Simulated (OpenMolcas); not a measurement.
# SiH2Br− (SMILES [SiH2-]Br) at 5 levels

We compute a comparison of 5 runs (HF/3-21G, B3LYP/6-31G*, B2PLYP/cc-pVDZ, B3LYP/cc-pVTZ, SCAN/aug-pcseg-2) of SiH2Br−. 

Program for the calculation: OpenMolcas 26.06.

## (1) The system as given

SiH2Br− has 4 atoms, charge -1, and is taken as a singlet. As SMILES, `[SiH2-]Br`. The coordinates come from a GFN2-xTB relaxation.

Bond lengths: Si1–Br2 2.425 Å, Si1–H3 1.496 Å, Si1–H4 1.496 Å. Angles: Br2–Si1–H3 94.3°, Br2–Si1–H4 94.3°, H3–Si1–H4 98.4°.

## (2) Energy and forces at HF/3-21G (run 1)

Contents of calc.inp:

```
&gateway
 baslib=$CurrDir
 coord
 4
 angstrom
 Si      -0.191960      -0.343010      -0.619410
 Br       1.687710      -0.271360       0.911070
 H       -1.209900      -0.529990       0.461390
 H       -0.285850       1.144360      -0.753060
 basis=3-21G
 group=NoSym

&seward

&scf
 charge=-1
 thresholds=1e-10 1e-07 1e-07 1e-05
 prorbitals=1 2

&alaska
```

The basis set 3-21G is read from a file made from the Basis Set Exchange's data (not shown).

On the command line:

```console
$ export MOLCAS_MEM=1860
$ pymolcas calc.inp > calc.log
```

Output:

```text
--- Start Module: gateway ---
[...]
--- Stop Module: gateway /rc=_RC_ALL_IS_WELL_ ---
[...]
      Basis functions           39
[...]
--- Start Module: scf ---
[...]
       Convergence after  14 Iterations
[...]
::    Total SCF energy                              -2848.6355788402
[...]
      Total spin, S                                     0.0000000000
[...]
      Total electronic charge=   52.000000
      Total            charge=   -1.000000
[...]
      Dipole Moment (debye):
      Origin of the operator (angstrom)=    1.1598   -0.2791    0.4984
                   X=  2.2790E+00               Y=  4.6291E-01               Z=  2.3733E+00           Total=  3.3227E+00
      Center of Charge (angstrom)
[...]
--- Stop Module: scf /rc=_RC_ALL_IS_WELL_ ---
--- Start Module: alaska ---
[...]
 *              Molecular gradients               *
 **************************************************
  Irreducible representation: a
 ------------------------------------------------------------------------------------------
                              X                       Y                       Z
 ------------------------------------------------------------------------------------------
  SI1               6.05412533696281E-03    1.70563199004752E-02    2.80495444706581E-02
  BR2              -2.26839930623406E-02   -1.19503803225118E-04   -1.74146403594690E-02
  H3                1.16564731624091E-02   -2.40989631901745E-03   -9.68722792702392E-03
  H4                4.97339456299295E-03   -1.45269197782341E-02   -9.47676184166690E-04
 ------------------------------------------------------------------------------------------
--- Stop Module: alaska /rc=_RC_ALL_IS_WELL_ ---
[...]
```

It took 1.9 s on 1 thread of Arm Neoverse V2, shared host; peak memory 0.37 GiB.

## (3) Energy and forces at B3LYP/6-31G(d) (spherical functions) (run 2)

Contents of input.xyz:

```xyz
4

Si    -0.191960    -0.343010    -0.619410
Br     1.687710    -0.271360     0.911070
H     -1.209900    -0.529990     0.461390
H     -0.285850     1.144360    -0.753060
```

Contents of test.inp:

```
* BrH2Si Kohn-Sham DFT

&gateway
 baslib=$CurrDir
 coord=input.xyz
 basis=6-31Gs
 group=NoSym

&seward
 gridinput
 Grid=UltraFine
 End of Grid

&scf
 charge=-1
 ksdft=B3LYP
 thresholds=1e-10 1e-07 1e-07 1e-05
 prorbitals=0

&alaska
```

The basis set 6-31G* is read from a file made from the Basis Set Exchange's data (not shown).

On the command line:

```console
$ export MOLCAS_MEM=1860
$ pymolcas test.inp > test.log
```

Output:

```text
--- Start Module: gateway ---
[...]
--- Stop Module: gateway /rc=_RC_ALL_IS_WELL_ ---
[...]
      Basis functions           54
[...]
--- Start Module: scf ---
[...]
       Convergence after  16 Iterations
[...]
::    Total KS-DFT energy                           -2864.6233707437
[...]
      Total spin, S                                     0.0000000000
[...]
      Total electronic charge=   52.000000
      Total            charge=   -1.000000
[...]
      Dipole Moment (debye):
      Origin of the operator (angstrom)=    1.1598   -0.2791    0.4984
                   X=  2.4192E+00               Y=  5.0140E-01               Z=  2.5335E+00           Total=  3.5387E+00
      Center of Charge (angstrom)
[...]
--- Stop Module: scf /rc=_RC_ALL_IS_WELL_ ---
[...]
--- Start Module: alaska ---
[...]
 *              Molecular gradients               *
 **************************************************
  Irreducible representation: a
 ------------------------------------------------------------------------------------------
                              X                       Y                       Z
 ------------------------------------------------------------------------------------------
  SI1              -7.51746708570522E-03    1.75423868385964E-02    1.83884095284306E-02
  BR2              -6.36557422259543E-03   -4.82116486158757E-04   -5.49123742796453E-03
  H3                9.48057822694182E-03   -3.92159387428004E-03   -9.76854973413221E-03
  H4                4.40246308132874E-03   -1.31386764781509E-02   -3.12862236627454E-03
 ------------------------------------------------------------------------------------------
--- Stop Module: alaska /rc=_RC_ALL_IS_WELL_ ---
[...]
```

It took 9.9 s on 1 thread of Arm Neoverse V2, shared host; peak memory 0.39 GiB.

Run 3 isn't shown in full; the table further down has it.

## (4) Energy and forces at B3LYP/cc-pVTZ (run 4)

Contents of geom.xyz:

```xyz
4

Si    -0.191960    -0.343010    -0.619410
Br     1.687710    -0.271360     0.911070
H     -1.209900    -0.529990     0.461390
H     -0.285850     1.144360    -0.753060
```

Contents of job.input:

```
&gateway
  baslib = $CurrDir
  coord = geom.xyz
  basis = cc-pVTZ
  group = NoSym

&seward
  gridinput
  Grid=UltraFine
  End of Grid

&scf
  charge = -1
  ksdft = B3LYP
  thresholds = 1e-10 1e-07 1e-07 1e-05
  prorbitals = 1 1

&alaska
```

The basis set cc-pVTZ is read from a file made from the Basis Set Exchange's data (not shown).

On the command line:

```console
$ export MOLCAS_MEM=1860
$ pymolcas job.input > job.log
```

Output:

```text
--- Start Module: gateway ---
[...]
--- Stop Module: gateway /rc=_RC_ALL_IS_WELL_ ---
[...]
      Basis functions          105
[...]
--- Start Module: scf ---
[...]
       Convergence after  17 Iterations
[...]
::    Total KS-DFT energy                           -2865.0161002819
[...]
      Total spin, S                                     0.0000000000
[...]
      Total electronic charge=   52.000000
      Total            charge=   -1.000000
[...]
      Dipole Moment (debye):
      Origin of the operator (angstrom)=    1.1598   -0.2791    0.4984
                   X=  2.7231E+00               Y=  1.9047E-01               Z=  2.3361E+00           Total=  3.5929E+00
      Center of Charge (angstrom)
[...]
--- Stop Module: scf /rc=_RC_ALL_IS_WELL_ ---
[...]
--- Start Module: alaska ---
[...]
 *              Molecular gradients               *
 **************************************************
  Irreducible representation: a
 ------------------------------------------------------------------------------------------
                              X                       Y                       Z
 ------------------------------------------------------------------------------------------
  SI1              -6.48544875486223E-03    1.59817833496803E-02    1.70255625177873E-02
  BR2              -6.40994389179639E-03   -3.91111004505784E-04   -5.40037409530036E-03
  H3                8.74448897277125E-03   -3.62626973177615E-03   -8.81485670701543E-03
  H4                4.15090367395410E-03   -1.19644026133674E-02   -2.81033171564027E-03
 ------------------------------------------------------------------------------------------
--- Stop Module: alaska /rc=_RC_ALL_IS_WELL_ ---
[...]
```

It took 36 s on 1 thread of Arm Neoverse V2, shared host; peak memory 0.6 GiB.

## (5) The energy at SCAN/aug-pcseg-2 (RICD fitting) (run 5)

Contents of run.input:

```
&GATEWAY
 BasLib=$CurrDir
 Coord
 4
 angstrom
 Si      -0.191960      -0.343010      -0.619410
 Br       1.687710      -0.271360       0.911070
 H       -1.209900      -0.529990       0.461390
 H       -0.285850       1.144360      -0.753060
 Basis=aug-pcseg-2
 Group=NoSym
 RICD

&SEWARD
 GridInput
 Grid=Coarse
 End of Grid

&SCF
 Charge=-1
 KSDFT=2
 1.0 MGGA_X_SCAN
 1.0 MGGA_C_SCAN
 PrOrbitals=0
```

The basis set aug-pcseg-2 is read from a file made from the Basis Set Exchange's data (not shown).

On the command line:

```console
$ export MOLCAS_MEM=1860
$ pymolcas run.input > run.log
```

Output:

```text
--- Start Module: gateway ---
[...]
--- Stop Module: gateway /rc=_RC_ALL_IS_WELL_ ---
[...]
--- Start Module: seward ---
[...]
      Basis functions          155
--- Stop Module: seward /rc=_RC_ALL_IS_WELL_ ---
[...]
--- Start Module: scf ---
[...]
       Convergence after  16 Iterations
[...]
::    Total KS-DFT energy                           -2865.2515199132
[...]
      Total spin, S                                     0.0000000000
[...]
      Total electronic charge=   52.000000
      Total            charge=   -1.000000
[...]
      Dipole Moment (debye):
      Origin of the operator (angstrom)=    1.1598   -0.2791    0.4984
                   X=  2.8769E+00               Y=  3.9618E-01               Z=  2.7365E+00           Total=  3.9902E+00
      Center of Charge (angstrom)
[...]
--- Stop Module: scf /rc=_RC_ALL_IS_WELL_ ---
[...]
```

Wall time 11 s (1 thread of Arm Neoverse V2, shared host).

## (6) Overview of the runs

```csv
run,level,integration grid,task,frozen core orbitals,energy (Eh),HOMO energy (eV),LUMO energy (eV),HOMO–LUMO gap (eV),wall time
1,HF/3-21G,–,gradient,–,-2848.635579,-2.29,8.33,10.62,1.9 s
2,B3LYP/6-31G* (spherical functions),UltraFine,gradient,–,-2864.623371,0.11,4.63,4.53,9.9 s
3,B2PLYP/cc-pVDZ,UltraFine,energy,14,-2864.304073,-0.81,6.36,7.17,8.7 s
4,B3LYP/cc-pVTZ,UltraFine,gradient,–,-2865.016100,-0.05,4.46,4.51,36 s
5,SCAN/aug-pcseg-2 (RICD fitting),Coarse,energy,–,-2865.251520,0.33,3.10,2.77,11 s
```

## (7) Results

| quantity | value |
| --- | --- |
| run 5: total energy | -2865.25152 Eh |
| run 5: HOMO energy | 0.33 eV |
| run 5: LUMO energy | 3.10 eV |
| run 5: HOMO–LUMO gap (to an unbound level, set by the basis) | 2.77 eV |

What this shows: The HOMO–LUMO gap runs from 2.77 eV (SCAN/aug-pcseg-2) to 10.62 eV (HF/3-21G). The two ends differ in method and basis. The empty levels of an anion lie above zero and hang on the basis. Totals of different functionals can't be ranked against each other. In runs 2, 5 the HOMO lies above zero, so the outermost electron may be held by the basis alone. All runs together took 67 s, the longest 36 s.
